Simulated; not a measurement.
# TaSeS: further runs on a relaxed guess, part 2 of 3

The task, for TaSeS: see whether it has a gap, which orbitals make up the states near it and how charge is shared, tighten the relaxation and test it by its phonons.

DFT PBE, scalar-relativistic, plane waves, PAW.

## (4) A stricter relaxation, on the response runs' mesh and smearing

input.yaml

```yaml
crystal:
  lattice:
    - [3.4064747224, 0.0, 0.0]
    - [-1.7032373612, 2.950093647, 0.0]
    - [0.0, 0.0, 30.5351176]
  atoms:
    - { symbol: Ta, position: [0.6666666667, 0.3333333333, 0.2913826083] }
    - { symbol: Se, position: [0.0, 0.0, 0.3478827966] }
    - { symbol: S, position: [0.0, 0.0, 0.2420149738] }
  periodic: [true, true, false]
basis:
  ecutwfc: 420
kpoints:
  mp_grid: { grid: [18, 18, 1] }
hamiltonian:
  xc: pbe
scf:
  occupations: { method: fermi_dirac, width: 0.15 }
output:
  forces: true
  stress: true
  eigenvalues: true
  write_density: true
  write_potential: true
  elf: true
  volumetric_format: npy
relax:
  adjacent_minimum: "off"
  f_tol: 0.001
  max_steps: 60
  cell: { stress_2d_tol: 0.005 }
```

The run is started by

```sh
$ dft run input.yaml --threads 1 --pin off --max-ram 2048MiB --backend cpu --events-out ev --progress --plain --runs-dir out
```

The log of the run:

```text
Warning: RAYON_NUM_THREADS=1 ignored (pool sized by the plan → 1); use --threads N
band count auto-derived: 23 (N_el = 35.0; filled up to band 18; 22 by the electrons, moments and atoms)
Engine: dft, aarch64-unknown-linux-gnu
Pseudopotentials: kind: paw
Pseudopotential: Ta, paw, valence charge 13, recommended cutoff 420 eV (normal), Ta.paw
Pseudopotential: Se, paw, valence charge 16, recommended cutoff 420 eV (normal), Se.paw
Pseudopotential: S, paw, valence charge 6, recommended cutoff 420 eV (normal), S.paw
Functional definition: PBE
  parameter kappa = 0.804
  parameter beta = 0.06672455060314922
  exchange = pbe_x(kappa = kappa, mu = beta*pi^2/3)
  correlation = pbe_c(beta = beta)
Crystal: 3 atoms, lattice volume = 306.860 Å³
Basis set: ecut = 420 eV, 5983 PW (Γ), exchange–correlation on 48×48×432 points (8 copies of the dense FFT grid, shifted against one another)
Bands: 23, of which v1, the nominal top of the filled ones, is band 18 counted from 1 (17 counted from 0)
Symmetry: 6 space group operations
Space group: P3m1 (ITA 156), of the structure as read, at distance tolerance 6.7e-5 Å
k-points: 37 of 324 (time reversal used)
Non-local potential: Ta, projectors of the file, l = 0: 3, l = 1: 2, l = 2: 2, l = 3: 1
Non-local potential: Se, projectors of the file, l = 0: 2, l = 1: 2, l = 2: 3, l = 3: 1
Non-local potential: S, projectors of the file, l = 0: 2, l = 1: 2, l = 2: 2
PAW form: soft (Blöchl's): semilocal exchange-correlation on the pseudo side does not see the compensation charge
PAW one-centre angular grid: Ta, 590 points (default); XC on 64 Gauss nodes
PAW one-centre angular grid: Se, 590 points (default); XC on 64 Gauss nodes
PAW one-centre angular grid: S, 110 points (default); XC on 64 Gauss nodes
Initial density: superposition of atomic densities (neutral atoms: chi_scale 0, normalization atom), corrected by the library's trained network
Initial wavefunctions: pseudopotential atomic-orbital guess
Functional: x = pbe(κ = 0.804, μ = 0.2195149727645171), c = pbe(β = 0.06672455060314922)
SCF iter   1: F=—  HF=-16306.294842 eV  |F-HF|=—  |Δ(HF+E_count)|=         —  Δρ=2.45e-3  dr2=1.87e-1  ethr=1.77e-3  ⟨swp⟩=12.0  Hψ=6329  notcnv=0
preconditioner: auto → LDOS  [metal: Δε(μ)=0.035 eV  Ē_g=8.902 eV  σ=0.150 eV  W_gap=0.06  n_scr=18 (ndim 8)  ℏωp=8.7 eV  f_vac=0.771  D(μ)=2.00/eV (n_scr^D=10)  β→1.0]
SCF iter   2: F=—  HF=-16306.299727 eV  |F-HF|=—  |Δ(HF+E_count)|=   4.89e-3  Δρ=2.22e-3  dr2=1.01e-1  ethr=5.34e-4  ⟨swp⟩=3.3  Hψ=1643  notcnv=0
SCF iter   3: F=—  HF=-16306.286385 eV  |F-HF|=—  |Δ(HF+E_count)|=   1.33e-2  Δρ=4.39e-4  dr2=6.50e-4  ethr=2.88e-4  ⟨swp⟩=2.8  Hψ=1612  notcnv=0
SCF iter   4: F=—  HF=-16306.286835 eV  |F-HF|=—  |Δ(HF+E_count)|=   4.49e-4  Δρ=1.48e-4  dr2=1.24e-4  ethr=1.86e-6  ⟨swp⟩=3.8  Hψ=1970  notcnv=0
SCF iter   5: F=—  HF=-16306.286822 eV  |F-HF|=—  |Δ(HF+E_count)|=   1.30e-5  Δρ=5.32e-5  dr2=9.83e-6  ethr=3.54e-7  ⟨swp⟩=3.2  Hψ=1816  notcnv=0
SCF iter   6: F=—  HF=-16306.286784 eV  |F-HF|=—  |Δ(HF+E_count)|=   3.77e-5  Δρ=1.93e-5  dr2=1.38e-6  ethr=2.81e-8  ⟨swp⟩=3.5  Hψ=1832  notcnv=0
SCF iter   7: F=—  HF=-16306.286784 eV  |F-HF|=—  |Δ(HF+E_count)|=   4.69e-7  Δρ=5.65e-6  dr2=1.16e-7  ethr=3.94e-9  ⟨swp⟩=4.0  Hψ=1999  notcnv=0
SCF iter   8: F=-16306.286785 eV  HF=-16306.286785 eV  |F-HF|=4.04e-8  |Δ(HF+E_count)|=   1.73e-7  Δρ=1.31e-6  dr2=4.23e-9  ethr=2.86e-10  ⟨swp⟩=20.6  Hψ=9322  notcnv=0
SCF 1 converged in 8 iterations: F = -16306.286785 eV  dr2 = 4.23e-9
relax step   1: F+E_penalty+E_count = -16306.28678459 eV  Δ(F+E_penalty+E_count) = +0.000e0 eV  max|allowed force component| = 3.809e-2 eV/Å  Δτ_max = 0.0000 Å  P = +0.093 N/m  Ω = 306.860 Å³  fix = [c, alpha, beta]  reactions: c +0.000 N/m  (8 SCF iters, dr2 threshold 1.00e-7 eV, accepted)
Crystal: 3 atoms, lattice volume = 307.135 Å³
Initial density: handed on by an earlier stage of this run
Initial wavefunctions: those handed on with the density
iter 1 solved again at ethr=4.25e-7 eV; its pass at ethr=3.10e-3 eV (dr2=1.49e-4 eV) is discarded
SCF iter   1: F=—  HF=-16306.286784 eV  |F-HF|=—  |Δ(HF+E_count)|=         —  Δρ=1.24e-4  dr2=1.45e-4  ethr=4.25e-7  ⟨swp⟩=4.3  Hψ=5926  notcnv=0
preconditioner: auto → LDOS  [metal: Δε(μ)=0.045 eV  Ē_g=8.895 eV  σ=0.150 eV  W_gap=0.08  n_scr=18 (ndim 8)  ℏωp=8.7 eV  f_vac=0.770  D(μ)=2.00/eV (n_scr^D=10)  β→1.0]
SCF iter   2: F=—  HF=-16306.286770 eV  |F-HF|=—  |Δ(HF+E_count)|=   1.35e-5  Δρ=6.34e-5  dr2=5.99e-5  ethr=4.15e-7  ⟨swp⟩=2.1  Hψ=1078  notcnv=0
SCF iter   3: F=—  HF=-16306.286732 eV  |F-HF|=—  |Δ(HF+E_count)|=   3.81e-5  Δρ=1.59e-5  dr2=3.66e-6  ethr=1.71e-7  ⟨swp⟩=2.9  Hψ=1194  notcnv=0
SCF iter   4: F=-16306.286733 eV  HF=-16306.286733 eV  |F-HF|=1.78e-7  |Δ(HF+E_count)|=   2.35e-7  Δρ=5.27e-6  dr2=8.83e-8  ethr=2.59e-10  ⟨swp⟩=17.8  Hψ=9894  notcnv=0
SCF 2 converged in 4 iterations: F = -16306.286733 eV  dr2 = 8.83e-8
relax step   2: F+E_penalty+E_count = -16306.28673270 eV  Δ(F+E_penalty+E_count) = +5.189e-5 eV  max|allowed force component| = 5.578e-2 eV/Å  Δτ_max = 0.0041 Å  P = -0.056 N/m  Ω = 307.135 Å³  energy of the carried Pulay correction = -8.506e-6 eV  fix = [c, alpha, beta]  (4 SCF iters, dr2 threshold 9.07e-8 eV, rejected (line search))
Crystal: 3 atoms, lattice volume = 307.166 Å³
iter 1 solved again at ethr=1.01e-7 eV; its pass at ethr=3.10e-3 eV (dr2=3.53e-5 eV) is discarded
SCF iter   1: F=—  HF=-16306.286895 eV  |F-HF|=—  |Δ(HF+E_count)|=         —  Δρ=8.13e-5  dr2=3.41e-5  ethr=1.01e-7  ⟨swp⟩=3.9  Hψ=5515  notcnv=0
preconditioner: auto → LDOS  [metal: Δε(μ)=0.045 eV  Ē_g=8.901 eV  σ=0.150 eV  W_gap=0.07  n_scr=18 (ndim 8)  ℏωp=8.7 eV  f_vac=0.771  D(μ)=1.99/eV (n_scr^D=10)  β→1.0]
SCF iter   2: F=—  HF=-16306.286851 eV  |F-HF|=—  |Δ(HF+E_count)|=   4.38e-5  Δρ=2.98e-5  dr2=7.13e-6  ethr=9.75e-8  ⟨swp⟩=2.8  Hψ=1295  notcnv=0
SCF iter   3: F=—  HF=-16306.286855 eV  |F-HF|=—  |Δ(HF+E_count)|=   3.79e-6  Δρ=8.78e-6  dr2=1.01e-6  ethr=2.04e-8  ⟨swp⟩=3.4  Hψ=1529  notcnv=0
SCF iter   4: F=—  HF=-16306.286847 eV  |F-HF|=—  |Δ(HF+E_count)|=   7.73e-6  Δρ=2.57e-6  dr2=3.41e-8  ethr=2.87e-9  ⟨swp⟩=3.0  Hψ=1380  notcnv=0
SCF iter   5: F=—  HF=-16306.286847 eV  |F-HF|=—  |Δ(HF+E_count)|=   5.12e-8  Δρ=7.92e-7  dr2=1.53e-9  ethr=9.75e-11  ⟨swp⟩=3.1  Hψ=1756  notcnv=0
SCF iter   6: F=—  HF=-16306.286847 eV  |F-HF|=—  |Δ(HF+E_count)|=   1.30e-8  Δρ=2.46e-7  dr2=2.75e-10  ethr=4.38e-12  ⟨swp⟩=3.3  Hψ=1860  notcnv=0
SCF iter   7: F=—  HF=-16306.286847 eV  |F-HF|=—  |Δ(HF+E_count)|=   2.46e-9  Δρ=6.62e-8  dr2=1.63e-11  ethr=7.84e-13 (applied; sched 1.00e-12)  ⟨swp⟩=3.1  Hψ=1759  notcnv=0
SCF iter   8: F=—  HF=-16306.286847 eV  |F-HF|=—  |Δ(HF+E_count)|=  4.69e-10  Δρ=1.93e-8  dr2=6.42e-13  ethr=4.67e-14 (applied; sched 1.00e-12)  ⟨swp⟩=3.7  Hψ=1942  notcnv=0
SCF iter   9: F=-16306.286847 eV  HF=-16306.286847 eV  |F-HF|=4.55e-11  |Δ(HF+E_count)|=  1.56e-10  Δρ=5.72e-9  dr2=1.29e-13  ethr=1.00e-12  ⟨swp⟩=9.7  Hψ=5087  notcnv=0
SCF 3 converged in 9 iterations: F = -16306.286847 eV  dr2 = 1.29e-13
relax step   3: F+E_penalty+E_count = -16306.28684718 eV  Δ(F+E_penalty+E_count) = -6.258e-5 eV  max|allowed force component| = 6.029e-3 eV/Å  Δτ_max = 0.0014 Å  P = +0.001 N/m  Ω = 307.166 Å³  energy of the carried Pulay correction = -9.482e-6 eV  fix = [c, alpha, beta]  reactions: c +0.000 N/m  (9 SCF iters, accepted)
Crystal: 3 atoms, lattice volume = 307.154 Å³
iter 1 solved again at ethr=6.98e-9 eV; its pass at ethr=3.10e-3 eV (dr2=2.44e-6 eV) is discarded
SCF iter   1: F=—  HF=-16306.286882 eV  |F-HF|=—  |Δ(HF+E_count)|=         —  Δρ=1.61e-5  dr2=2.45e-6  ethr=6.98e-9  ⟨swp⟩=3.2  Hψ=5424  notcnv=0
SCF iter   2: F=—  HF=-16306.286848 eV  |F-HF|=—  |Δ(HF+E_count)|=   3.42e-5  Δρ=6.61e-6  dr2=1.64e-7  ethr=6.98e-9  ⟨swp⟩=2.9  Hψ=1264  notcnv=0
SCF iter   3: F=—  HF=-16306.286849 eV  |F-HF|=—  |Δ(HF+E_count)|=   2.87e-7  Δρ=2.49e-6  dr2=4.92e-8  ethr=4.69e-10  ⟨swp⟩=3.5  Hψ=1607  notcnv=0
SCF iter   4: F=—  HF=-16306.286849 eV  |F-HF|=—  |Δ(HF+E_count)|=   5.09e-8  Δρ=7.57e-7  dr2=5.96e-9  ethr=1.40e-10  ⟨swp⟩=2.9  Hψ=1399  notcnv=0
SCF iter   5: F=-16306.286849 eV  HF=-16306.286849 eV  |F-HF|=2.01e-9  |Δ(HF+E_count)|=   6.41e-9  Δρ=1.98e-7  dr2=4.60e-10  ethr=6.49e-12  ⟨swp⟩=14.8  Hψ=7218  notcnv=0
SCF 4 converged in 5 iterations: F = -16306.286849 eV  dr2 = 4.60e-10
relax step   4: F+E_penalty+E_count = -16306.28684859 eV  Δ(F+E_penalty+E_count) = -1.410e-6 eV  max|allowed force component| = 3.760e-3 eV/Å  Δτ_max = 0.0005 Å  P = -0.008 N/m  Ω = 307.154 Å³  energy of the carried Pulay correction = -9.092e-6 eV  fix = [c, alpha, beta]  reactions: c -0.000 N/m  (5 SCF iters, dr2 threshold 2.27e-9 eV, accepted)
Crystal: 3 atoms, lattice volume = 307.140 Å³
iter 1 solved again at ethr=1.48e-9 eV; its pass at ethr=3.10e-3 eV (dr2=5.20e-7 eV) is discarded
SCF iter   1: F=—  HF=-16306.286884 eV  |F-HF|=—  |Δ(HF+E_count)|=         —  Δρ=6.82e-6  dr2=5.20e-7  ethr=1.48e-9  ⟨swp⟩=4.1  Hψ=5907  notcnv=0
SCF iter   2: F=—  HF=-16306.286849 eV  |F-HF|=—  |Δ(HF+E_count)|=   3.40e-5  Δρ=3.46e-6  dr2=6.77e-8  ethr=1.48e-9  ⟨swp⟩=2.1  Hψ=1114  notcnv=0
SCF iter   3: F=—  HF=-16306.286850 eV  |F-HF|=—  |Δ(HF+E_count)|=   1.03e-7  Δρ=9.65e-7  dr2=8.79e-9  ethr=1.93e-10  ⟨swp⟩=3.0  Hψ=1353  notcnv=0
SCF iter   4: F=—  HF=-16306.286850 eV  |F-HF|=—  |Δ(HF+E_count)|=   1.36e-8  Δρ=3.14e-7  dr2=8.91e-10  ethr=2.51e-11  ⟨swp⟩=3.1  Hψ=1320  notcnv=0
SCF iter   5: F=-16306.286850 eV  HF=-16306.286850 eV  |F-HF|=6.80e-10  |Δ(HF+E_count)|=   3.45e-9  Δρ=9.73e-8  dr2=8.23e-11  ethr=2.52e-12  ⟨swp⟩=13.1  Hψ=6540  notcnv=0
SCF 5 converged in 5 iterations: F = -16306.286850 eV  dr2 = 8.23e-11
relax step   5: F+E_penalty+E_count = -16306.28684962 eV  Δ(F+E_penalty+E_count) = -1.032e-6 eV  max|allowed force component| = 3.592e-5 eV/Å  Δτ_max = 0.0002 Å  P = -0.000 N/m  Ω = 307.140 Å³  energy of the carried Pulay correction = -8.663e-6 eV  fix = [c, alpha, beta]  reactions: c -0.000 N/m  (5 SCF iters, dr2 threshold 8.83e-10 eV, accepted)
Initial wavefunctions: pseudopotential atomic-orbital guess (no wavefunctions were taken with the density)
iter 1 solved again at ethr=1.44e-7 eV; its pass at ethr=3.10e-3 eV (dr2=5.06e-5 eV) is discarded
SCF iter   1: F=—  HF=-16306.286435 eV  |F-HF|=—  |Δ(HF+E_count)|=         —  Δρ=2.57e-5  dr2=4.32e-8  ethr=1.44e-7  ⟨swp⟩=6.5  Hψ=10459  notcnv=0
preconditioner: auto → LDOS  [metal: Δε(μ)=0.045 eV  Ē_g=8.900 eV  σ=0.150 eV  W_gap=0.07  n_scr=18 (ndim 8)  ℏωp=8.7 eV  f_vac=0.771  D(μ)=1.99/eV (n_scr^D=10)  β→1.0]
SCF iter   2: F=—  HF=-16306.286857 eV  |F-HF|=—  |Δ(HF+E_count)|=   4.22e-4  Δρ=6.15e-7  dr2=4.07e-9  ethr=1.23e-10  ⟨swp⟩=5.0  Hψ=2639  notcnv=0
SCF iter   3: F=—  HF=-16306.286857 eV  |F-HF|=—  |Δ(HF+E_count)|=   5.25e-8  Δρ=4.33e-7  dr2=3.10e-9  ethr=1.16e-11  ⟨swp⟩=3.2  Hψ=1804  notcnv=0
SCF iter   4: F=—  HF=-16306.286857 eV  |F-HF|=—  |Δ(HF+E_count)|=   2.08e-8  Δρ=1.43e-7  dr2=3.29e-10  ethr=8.85e-12  ⟨swp⟩=2.9  Hψ=1266  notcnv=0
SCF iter   5: F=—  HF=-16306.286857 eV  |F-HF|=—  |Δ(HF+E_count)|=   2.81e-8  Δρ=3.58e-8  dr2=3.32e-11  ethr=9.39e-13 (applied; sched 1.00e-12)  ⟨swp⟩=3.0  Hψ=1656  notcnv=0
SCF iter   6: F=—  HF=-16306.286857 eV  |F-HF|=—  |Δ(HF+E_count)|=   5.13e-9  Δρ=1.07e-8  dr2=9.47e-13  ethr=9.50e-14 (applied; sched 1.00e-12)  ⟨swp⟩=3.0  Hψ=1383  notcnv=0
SCF iter   7: F=-16306.286857 eV  HF=-16306.286857 eV  |F-HF|=2.00e-11  |Δ(HF+E_count)|=  1.02e-10  Δρ=2.28e-9  dr2=1.78e-14  ethr=1.00e-12  ⟨swp⟩=12.8  Hψ=5439  notcnv=0
SCF 6 converged in 7 iterations: F = -16306.286857 eV  dr2 = 1.78e-14
relax step   6: F+E_penalty+E_count = -16306.28685726 eV  Δ(F+E_penalty+E_count) = -7.644e-6 eV  max|allowed force component| = 3.576e-5 eV/Å  Δτ_max = 0.0000 Å  P = -0.000 N/m  Ω = 307.140 Å³  fix = [c, alpha, beta]  reactions: c -0.000 N/m  stress off target by 1.54e-4 N/m on what of the cell is left free  SCF on the basis re-selected at this cell (its energy is not comparable with the rows above)  (7 SCF iters)
basis re-selected at this cell: Δ(F+E_penalty+E_count) = -7.644e-6 eV, ΔP = +0.000 N/m vs the last step (what re-selecting the basis moved, of the pressure what is left beyond the Pulay correction that the steps carried, after the strain that the cell walked since its last selection, with what the two solves' SCF thresholds leave and, on support functions, any second-order correction that the steps lacked; it is no measure of the basis error at this ecutwfc). This SCF's stress stands 1.54e-4 N/m from its target on what of the cell is left free (relax.cell.stress_2d_tol is 5.00e-3 N/m) and its largest allowed force component is 3.58e-5 eV/Å (relax.f_tol is 1.00e-3 eV/Å): within both
WARN: The output density's exchange-correlation potential varies sharply where the density is thin. Do not read a vacuum level from v_tot or v_xc, or from such a field of the output density. On a cell that repeats whose density bears no net charge and no dipole along the vacuum's axis use v_es (v_loc + v_h of the components); under efield.dipole_correction with no amplitude use v_es + v_field, which holds any external_charges[].barrier, or the levels of the report's work_function block, which leave it out; under a non-zero efield.amplitude the vacuum is tilted and has no level; on a cell that repeats and bears such a dipole with no correction it is tilted too, and efield.dipole_correction with no amplitude gives each side of its ramp a level where efield: is served; in a cell that repeats whose density bears a net charge (total_charge, or a fill off its count) it is curved and has none; of a slab under crystal.periodic whose density bears no net charge use v_es, which has a level on each side, short of where the two are joined; of another it falls or rises all the way out and has none; of a slab beside external_charges read slab_vacuum_level instead, which it has where they leave it neutral. The grid or the basis barely resolves most such structure, and the values can differ between equally converged runs; as a rule a tighter scf.convergence.dr2_threshold does not remove it. Where the density itself ripples (under the LDA too) a higher basis.ecutwfc lessens it. The files hold the spikes' plane waves up to the density's cutoff. Files: v_tot_of_output_density and the like, and their columns of v_z.tsv (output.write_potential); v_xc_of_output_density and the like, and their columns of v_comp_z.tsv (output.write_potential_components). Measured: with its Gaussian average of σ = 0.25 Å subtracted twice, the exchange-correlation potential is over 0.1 eV at 3 of the grid points where the equally averaged density (valence and model cores) is under 1e-3 e/Å³, and 0.124 eV at the most among them, at an averaged density of 7.5e-10 e/Å³. See output.write_potential in the manual, Limitations
SCF converged after 7 iterations
Free energy (F): -16306.286857 eV
Harris-Foulkes:  -16306.286857 eV  (|F-HF|=2.00e-11)
Internal energy: -16306.149292 eV  (E = F + TS)
E sigma→0 (E₀):  -16306.218075 eV
Entropy (-TS):   -0.137565 eV (-45.855 meV/atom)
Fermi energy:    -5.563493 eV
--- Per-component energies (eV) ---
  E_band       = -1097.193398
  E_kinetic    = 591.005090
  E_local      = -70736.694074  (includes V_loc(G=0)·N_el)
  E_nonlocal   = -553.281684
  E_hartree    = 34945.225159
  E_xc         = -419.928218
  E_vxc        = -389.821574  (∫ρ·V_xc dr)
  E_paw        = -10908.039198  (= ΣΔE_a)
  E_vpaw       = 101.148957  (= ΣTr[D̂ρ^β])
  E_aug_tail   = -0.000425  (compensation charges beyond the density's cutoff)
  E_ewald      = 30775.564057
  E_smearing   = -0.137565  (= −TS)
  E_closure    = -0.000000  (closes the sum)
  Σ components = -16306.286857   (vs F -16306.286857, Δ=0.00e0)
--- Forces (eV/Å), atoms counted from 1 ---
  atom   1  Ta     0.00000000    -0.00000000    -0.00003584
  atom   2  Se     0.00000000    -0.00000000     0.00002694
  atom   3  S      0.00000000    -0.00000000     0.00000864
  max |Σ_I F_I| component: 2.67e-7 eV/Å
--- 2D stress c σ (N/m, compression-positive) ---
       -0.000154       0.000000      -0.000000
        0.000000      -0.000154      -0.000000
       -0.000000      -0.000000      -0.000000
  P = ½ c Tr σ = -0.0002 N/m
--- Band table (eV; the first three rows and the last of 37) ---
  k-point 0: bands = ["-73.6819", "-52.6641", "-52.6641", "-52.6331", "-52.6331", "-52.6205", "-40.1826", "-40.0952", "-40.0952", "-19.6329", "-18.2882", "-11.0976", "-8.0783", "-8.0783", "-7.2449", "-6.5149", "-6.5149", "-4.6755", "-2.4256", "-2.4256", "-2.2976", "-2.2976", "-1.3700"]
  k-point 1: bands = ["-73.6816", "-52.6641", "-52.6640", "-52.6331", "-52.6331", "-52.6204", "-40.1812", "-40.1025", "-40.0969", "-19.5928", "-18.2731", "-11.0465", "-8.2209", "-8.0562", "-7.3032", "-6.5724", "-6.5460", "-4.7147", "-2.5194", "-2.3818", "-2.3640", "-2.3058", "-1.1511"]
  k-point 2: bands = ["-73.6807", "-52.6641", "-52.6637", "-52.6332", "-52.6331", "-52.6203", "-40.1771", "-40.1233", "-40.1017", "-19.4752", "-18.2289", "-10.8980", "-8.5748", "-8.0020", "-7.5257", "-6.7130", "-6.6151", "-4.8505", "-2.7454", "-2.4446", "-2.4378", "-2.0850", "-0.6829"]
  k-point 36: bands = ["-73.6709", "-52.6626", "-52.6623", "-52.6339", "-52.6336", "-52.6190", "-40.2735", "-40.2441", "-40.1299", "-17.8363", "-17.5602", "-10.3974", "-10.2412", "-9.4223", "-9.0488", "-8.3696", "-7.3423", "-4.9877", "-3.4375", "-1.6541", "-1.2547", "-0.1623", "0.9017"]
--- Relaxed structure (5 steps of the walk, 4 accepted, 1 SCFs on fresh bases) ---
  F+E_penalty+E_count = -16306.28685726 eV   max|allowed force component| = 3.576e-5 eV/Å   (the final SCF, on the basis selected at the relaxed cell)
  cell:  # Å, volume = 307.1399 Å³
    - [3.4080266153129446, 0.0, -2.1669968227243638e-85]
    - [-1.7040133076564723, 2.9514376256345063, 1.0371467427458397e-85]
    - [-1.94246275731974e-84, -4.797656690010584e-86, 30.5351176]
  atoms:
    - { symbol: Ta, position: [0.6666666666666665, 0.33333333333333337, 0.2913419718489557] }
    - { symbol: Se, position: [-1.6406850917885415e-17, -1.1605989051230372e-34, 0.3479238919905463] }
    - { symbol: S, position: [-1.6448205243312037e-17, -7.253743157018983e-35, 0.24201451486049796] }
```

Run time: 5 min. Hardware: 1 thread of Arm Neoverse N1, shared host; peak memory 0.64 GiB.

The steps of the relaxation:

```csv
step,energy from step 1 (eV/cell),largest force component (eV/Å),area (Å²)
1,0.0000,0.0381,10.049
2,0.0001,0.0558,10.058
3,-0.0001,0.0060,10.059
4,-0.0001,0.0038,10.059
5,-0.0001,0.0000,10.059
6,-0.0001,0.0000,10.059
```

Step 1 is the start. The plane-wave basis is chosen anew at step 6, where the geometry repeats and the energy can jump. Not accepted: step 2.

```csv
,before,after
a (Å),3.406,3.408
b (Å),3.406,3.408
γ (°),120.0,120.0
area (Å²/atom),3.35,3.35
thickness between outermost nuclei (Å),3.23,3.23
shortest distance (Å),2.478,2.478
layer group,p3m1 (No. 69),p3m1 (No. 69)
```

Density in a lattice plane of the grid's cell (edges 3.41 and 30.54 Å, at 1.000 of the third edge), which holds Se and S.

Ten even steps from ' ' (0.00 e/Å³) to '@' (40.02 e/Å³):
```
            
            
            
            
            
            
            
            
            
            
            
            
@@          
            
            
            
            
            
            
            
```
Columns run along the first of these edges and rows up along the second, over one cell in 6 and 20 even steps from the bottom left corner. Atoms in the plane (fractional): Se at (1.00, 0.35), S at (1.00, 0.24).

ELF in the same plane.

Ten even steps from ' ' (0.00) to '@' (0.88):
```
            
            
            
            
            
            
            
            
            
            
            
@@%%::  ::%%
..####..####
::::..::..::
  %%##..##%%
@@@@--  --@@
            
            
            
            
```
Columns run along the first of these edges and rows up along the second, over one cell in 6 and 20 even steps from the bottom left corner. Atoms in the plane (fractional): Se at (1.00, 0.35), S at (1.00, 0.24).

Both are smooth fields of the valence electrons: close to the nuclei they are not physical.

The highest ELF values outside the cores: 0.94 beside S, off the lines to its neighbours, 0.8 Å from S; 0.89 beside Se, off the lines to its neighbours, 1.0 Å from Se; 0.88 on the S–Ta line, 0.8 Å from S.

(Part 2 of 3 ends here.)
